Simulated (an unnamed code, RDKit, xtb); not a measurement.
# C4H9BO3: which of the isomers drawn lies lowest?, part 2 of 2

Which of a sample of isomers of C4H9BO3 is the most stable in the gas at 298.15 K, and what are its properties? The sample is small against all isomers, and the most stable one of this formula need not be in it.

xtb, the unnamed code and PySCF; isolated molecules. The steps go on from the part before.

## Step 9: Last filter: a higher level

Single points at CCSD(T)/def2-SVP + MP2/def2-TZVPP - MP2/def2-SVP on the refined geometries decide the order.

c035a, CCSD(T)/def2-SVP:

The input, input.yaml:

```yaml
basis:
  gaussian: {orbitals: def2-SVP}
crystal:
  periodic: [false, false, false]
  atoms:
    - symbol: C
      position_ang: [-1.852321, 0.351184, 1.672858]
    - symbol: C
      position_ang: [-1.497416, 0.516964, 0.201367]
    - symbol: C
      position_ang: [-0.343111, -0.365829, -0.233491]
    - symbol: C
      position_ang: [0.025884, -0.242051, -1.730029]
    - symbol: B
      position_ang: [-0.232359, -2.413243, -1.189303]
    - symbol: O
      position_ang: [0.263699, -1.576977, -2.167689]
    - symbol: O
      position_ang: [-0.286117, -3.761096, -1.304666]
    - symbol: O
      position_ang: [-0.670913, -1.752452, -0.070243]
    - symbol: H
      position_ang: [-2.107252, -0.697191, 1.888003]
    - symbol: H
      position_ang: [-1.005341, 0.630242, 2.320987]
    - symbol: H
      position_ang: [-2.711225, 0.980096, 1.952127]
    - symbol: H
      position_ang: [-2.368488, 0.274644, -0.434431]
    - symbol: H
      position_ang: [-1.227610, 1.566480, -0.019382]
    - symbol: H
      position_ang: [0.540272, -0.153951, 0.402463]
    - symbol: H
      position_ang: [0.922402, 0.375655, -1.898875]
    - symbol: H
      position_ang: [-0.809035, 0.192264, -2.312350]
    - symbol: H
      position_ang: [0.039546, -4.051126, -2.165023]
correlation: {method: ccsd_t, frozen_orbitals: {C: 1, O: 1, B: 1, H: 0}}
total_charge: 0
magnetization: {spin_polarized: false}
```

Launch:

```
dft run input.yaml --threads 4 --pin off --max-ram 7830MiB --events-out events.jsonl --progress --plain --runs-dir runs
```

Output (excerpt; [...] marks lines left out):

```text
Warning: RAYON_NUM_THREADS=4 ignored (pool sized by the plan → 4); use --threads N
Functional definition: HF
  name "HF"
[...]
1580 factors; integrals over basis functions are off by at most 1.4e-3 eV
[...]
mean field -11043.46450835 eV, -405.8398351528 hartree, gradient 9.6e-7 eV, S^2 0.000000; 0 other end points of the search recorded, 0 dependent functions left out
8 core orbitals not correlated: weight in the atoms' cores, before any rotation towards them, 1.000 or more for the frozen orbitals, at most 0.000 for the correlated occupied ones
reference -11043.46450835 eV, -405.8398351528 hartree; 23, 23 occupied and 126, 126 virtual orbitals, 1580 factors
second order -32.20405758 eV of doubles, -0.00000000 eV of singles
cycle   1  -32.95994225 eV  change   -7.6e-1 eV  update   1.2e-1
[...]
cycle   9  -33.90974256 eV  change    8.5e-7 eV  update   1.4e-5
perturbative correction -0.96733421 eV, -0.0355488767 hartree
Total energy: -11078.34158512 eV, -407.1215440837 hartree
```

Wall time 56 s (4 threads of Arm Neoverse V1, shared host); peak memory 1.8 GiB.

## Step 10: c035a at MP2/def2-TZVPP

The input, input.yaml:

```yaml
basis:
  gaussian:
    orbitals: def2-TZVPP
crystal:
  periodic: [false, false, false]
  atoms:
    - {symbol: C, position_ang: [-1.852321, 0.351184, 1.672858]}
    - {symbol: C, position_ang: [-1.497416, 0.516964, 0.201367]}
    - {symbol: C, position_ang: [-0.343111, -0.365829, -0.233491]}
    - {symbol: C, position_ang: [0.025884, -0.242051, -1.730029]}
    - {symbol: B, position_ang: [-0.232359, -2.413243, -1.189303]}
    - {symbol: O, position_ang: [0.263699, -1.576977, -2.167689]}
    - {symbol: O, position_ang: [-0.286117, -3.761096, -1.304666]}
    - {symbol: O, position_ang: [-0.670913, -1.752452, -0.070243]}
    - {symbol: H, position_ang: [-2.107252, -0.697191, 1.888003]}
    - {symbol: H, position_ang: [-1.005341, 0.630242, 2.320987]}
    - {symbol: H, position_ang: [-2.711225, 0.980096, 1.952127]}
    - {symbol: H, position_ang: [-2.368488, 0.274644, -0.434431]}
    - {symbol: H, position_ang: [-1.227610, 1.566480, -0.019382]}
    - {symbol: H, position_ang: [0.540272, -0.153951, 0.402463]}
    - {symbol: H, position_ang: [0.922402, 0.375655, -1.898875]}
    - {symbol: H, position_ang: [-0.809035, 0.192264, -2.312350]}
    - {symbol: H, position_ang: [0.039546, -4.051126, -2.165023]}
correlation:
  method: mp2
  frozen_orbitals: {C: 1, O: 1, B: 1, H: 0}
```

Launch:

```
dft run input.yaml --threads 4 --pin off --max-ram 7830MiB --events-out events.jsonl --progress --plain --runs-dir runs
```

Output:

```text
Warning: RAYON_NUM_THREADS=4 ignored (pool sized by the plan → 4); use --threads N
Functional definition: HF
  name "HF"
  exchange = exact_x
  correlation = 0
2272 factors; integrals over basis functions are off by at most 1.8e-3 eV
mean field evaluation 1: about -11049.5858 eV, gradient 5.4e1 eV
mean field evaluation 2: about -11049.9980 eV, gradient 5.4e1 eV
mean field evaluation 4: about -11056.2133 eV, gradient 5.3e0 eV
mean field evaluation 8: about -11056.3038 eV, gradient 3.3e-1 eV
mean field -11056.30414272 eV, -406.3116830129 hartree, gradient 1.9e-6 eV, S^2 0.000000; 0 other end points of the search recorded, 0 dependent functions left out
8 core orbitals not correlated: weight in the atoms' cores, before any rotation towards them, 1.000 or more for the frozen orbitals, at most 0.000 for the correlated occupied ones
reference -11056.30414272 eV, -406.3116830129 hartree; 23, 23 occupied and 343, 343 virtual orbitals, 2272 factors
second order -40.14322875 eV of doubles, -0.00000000 eV of singles
Total energy: -11096.44737147 eV, -407.7869194594 hartree
```

It took 11 s on 4 threads of Arm Neoverse V1, shared host; peak memory 1.5 GiB.

## Step 11: c153c at CCSD(T)/def2-SVP

The input, input.yaml:

```yaml
crystal:
  periodic: [false, false, false]
  atoms:
    - symbol: C
      position_ang: [2.176331, -2.250397, -1.062158]
    - symbol: C
      position_ang: [-1.435187, -0.276065, -1.632528]
    - symbol: C
      position_ang: [-1.728085, 0.691975, -0.498420]
    - symbol: C
      position_ang: [-1.649214, -0.043085, 0.830293]
    - symbol: B
      position_ang: [0.256433, -1.147422, -0.141784]
    - symbol: O
      position_ang: [1.437376, -1.793145, 0.050039]
    - symbol: O
      position_ang: [-0.203869, -0.951747, -1.421510]
    - symbol: O
      position_ang: [-0.411095, -0.717525, 0.972990]
    - symbol: H
      position_ang: [3.078703, -2.754682, -0.686694]
    - symbol: H
      position_ang: [1.596621, -2.964419, -1.672006]
    - symbol: H
      position_ang: [2.481805, -1.417387, -1.718633]
    - symbol: H
      position_ang: [-1.370037, 0.247391, -2.600601]
    - symbol: H
      position_ang: [-2.247879, -1.023464, -1.716863]
    - symbol: H
      position_ang: [-2.724385, 1.146355, -0.628941]
    - symbol: H
      position_ang: [-0.986310, 1.510726, -0.511304]
    - symbol: H
      position_ang: [-2.475972, -0.776355, 0.908813]
    - symbol: H
      position_ang: [-1.751704, 0.654655, 1.677652]
basis:
  gaussian:
    orbitals: def2-SVP
correlation:
  method: ccsd_t
  frozen_orbitals: {C: 1, O: 1, B: 1, H: 0}
```

Launch:

```
dft run input.yaml --threads 4 --pin off --max-ram 7830MiB --events-out events.jsonl --progress --plain --runs-dir runs
```

Output (excerpt; [...] marks lines left out):

```text
Warning: RAYON_NUM_THREADS=4 ignored (pool sized by the plan → 4); use --threads N
Functional definition: HF
  name "HF"
[...]
1581 factors; integrals over basis functions are off by at most 1.1e-3 eV
[...]
mean field -11043.04279843 eV, -405.8243375990 hartree, gradient 9.4e-6 eV, S^2 0.000000; 0 other end points of the search recorded, 0 dependent functions left out
8 core orbitals not correlated: weight in the atoms' cores, before any rotation towards them, 1.000 or more for the frozen orbitals, at most 0.000 for the correlated occupied ones
reference -11043.04279843 eV, -405.8243375990 hartree; 23, 23 occupied and 126, 126 virtual orbitals, 1581 factors
second order -32.00814495 eV of doubles, -0.00000000 eV of singles
cycle   1  -32.80967092 eV  change   -8.0e-1 eV  update   1.2e-1
[...]
cycle   9  -33.78654602 eV  change    3.1e-6 eV  update   1.2e-5
perturbative correction -0.95610673 eV, -0.0351362743 hartree
Total energy: -11077.78545118 eV, -407.1011065382 hartree
```

Wall time 56 s (4 threads of Arm Neoverse V1, shared host); peak memory 1.8 GiB.

## Step 12: Free energies and the winner

Energies in kcal/mol from c035a; G adds the thermal terms to the CCSD(T)/def2-SVP + MP2/def2-TZVPP - MP2/def2-SVP energy. The columns left of the relaxed level are at the tight-binding geometries.

| label | SMILES | spin | GFN2-xTB | HF/STO-3G | r2SCAN-D4/def2-SVP | r2SCAN-D4/def2-SVP, relaxed | HF/def2-SVP | MP2/def2-SVP | CCSD(T)/def2-SVP + MP2/def2-TZVPP - MP2/def2-SVP | G | share at equilibrium | T1 |
| --- | --- | --- | --- | --- | --- | --- | --- | --- | --- | --- | --- | --- |
| c035a | CC[C@@H]1COB(O)O1 | singlet | 0.0 | 0.0 | 0.0 | 0.0 | 0.0 | 0.0 | 0.0 | 0.0 | 100.0 % | 0.011 |
| c045d | COB1OC[C@H](C)O1 | singlet | 6.4 | 1.0 | 12.0 | 12.1 | 10.7 | 14.2 | 13.3 | 12.0 | < 0.1 % | 0.012 |
| c153c | COB1OCCCO1 | singlet | 6.9 | 3.4 | 11.0 | 11.4 | 9.7 | 14.2 | 13.8 | 13.2 | < 0.1 % | 0.012 |

Lowest found: c035a, `CC[C@@H]1COB(O)O1`, a singlet. Some bond lengths: C1–C2 1.523 Å, C2–C3 1.517 Å, C3–C4 1.546 Å, C4–O6 1.425 Å, B5–O6 1.379 Å, B5–O7 1.354 Å, C3–O8 1.434 Å, B5–O8 1.372 Å, C1–H9 1.100 Å, C1–H10 1.102 Å, C1–H11 1.101 Å, C2–H12 1.105 Å, C2–H13 1.106 Å, C3–H14 1.109 Å, C4–H15 1.102 Å, C4–H16 1.107 Å. Some angles: C1–C2–C3 113.0°, C2–C3–C4 114.4°, C2–C3–O8 110.9°, C4–C3–O8 104.0°, C3–C4–O6 105.2°, C4–O6–B5 106.9°, O6–B5–O7 123.9°, O6–B5–O8 113.7°, O7–B5–O8 122.4°, C3–O8–B5 107.4°.

```xyz
17

C    -1.8523    0.3512    1.6729
C    -1.4974    0.5170    0.2014
C    -0.3431   -0.3658   -0.2335
C     0.0259   -0.2421   -1.7300
B    -0.2324   -2.4132   -1.1893
O     0.2637   -1.5770   -2.1677
O    -0.2861   -3.7611   -1.3047
O    -0.6709   -1.7525   -0.0702
H    -2.1073   -0.6972    1.8880
H    -1.0053    0.6302    2.3210
H    -2.7112    0.9801    1.9521
H    -2.3685    0.2746   -0.4344
H    -1.2276    1.5665   -0.0194
H     0.5403   -0.1540    0.4025
H     0.9224    0.3757   -1.8989
H    -0.8090    0.1923   -2.3123
H     0.0395   -4.0511   -2.1650
```

## Step 13: Results

What follows sums up all 2 parts.

| quantity | value |
| --- | --- |
| lowest structure found | CC[C@@H]1COB(O)O1, singlet |
| next finalist | COB1OC[C@H](C)O1, singlet, 12.0 kcal/mol higher in G |
| share at equilibrium, among the finalists | 100.0 % |
| funnel | 53 starts, 40 minima at GFN2-xTB, 13 screening runs, 4 relaxed, 3 ranked |

**Reading.** The lowest structure found is `CC[C@@H]1COB(O)O1`. The margin of 12.0 kcal/mol over the next finalist is beyond the usual error of the last level; it says nothing of structures that weren't ranked. GFN2-xTB, HF/STO-3G, r2SCAN-D4/def2-SVP, r2SCAN-D4/def2-SVP, relaxed, HF/def2-SVP and MP2/def2-SVP already put its bonding pattern lowest among the structures in one piece. 3 minima inside the window were never screened. The search is not exhaustive (a finite list of starts, one conformer a finalist), so a lower isomer can't be ruled out. Only 14 drawn patterns were tried, so whole families of isomers are missing, and the result ranks this sample alone.
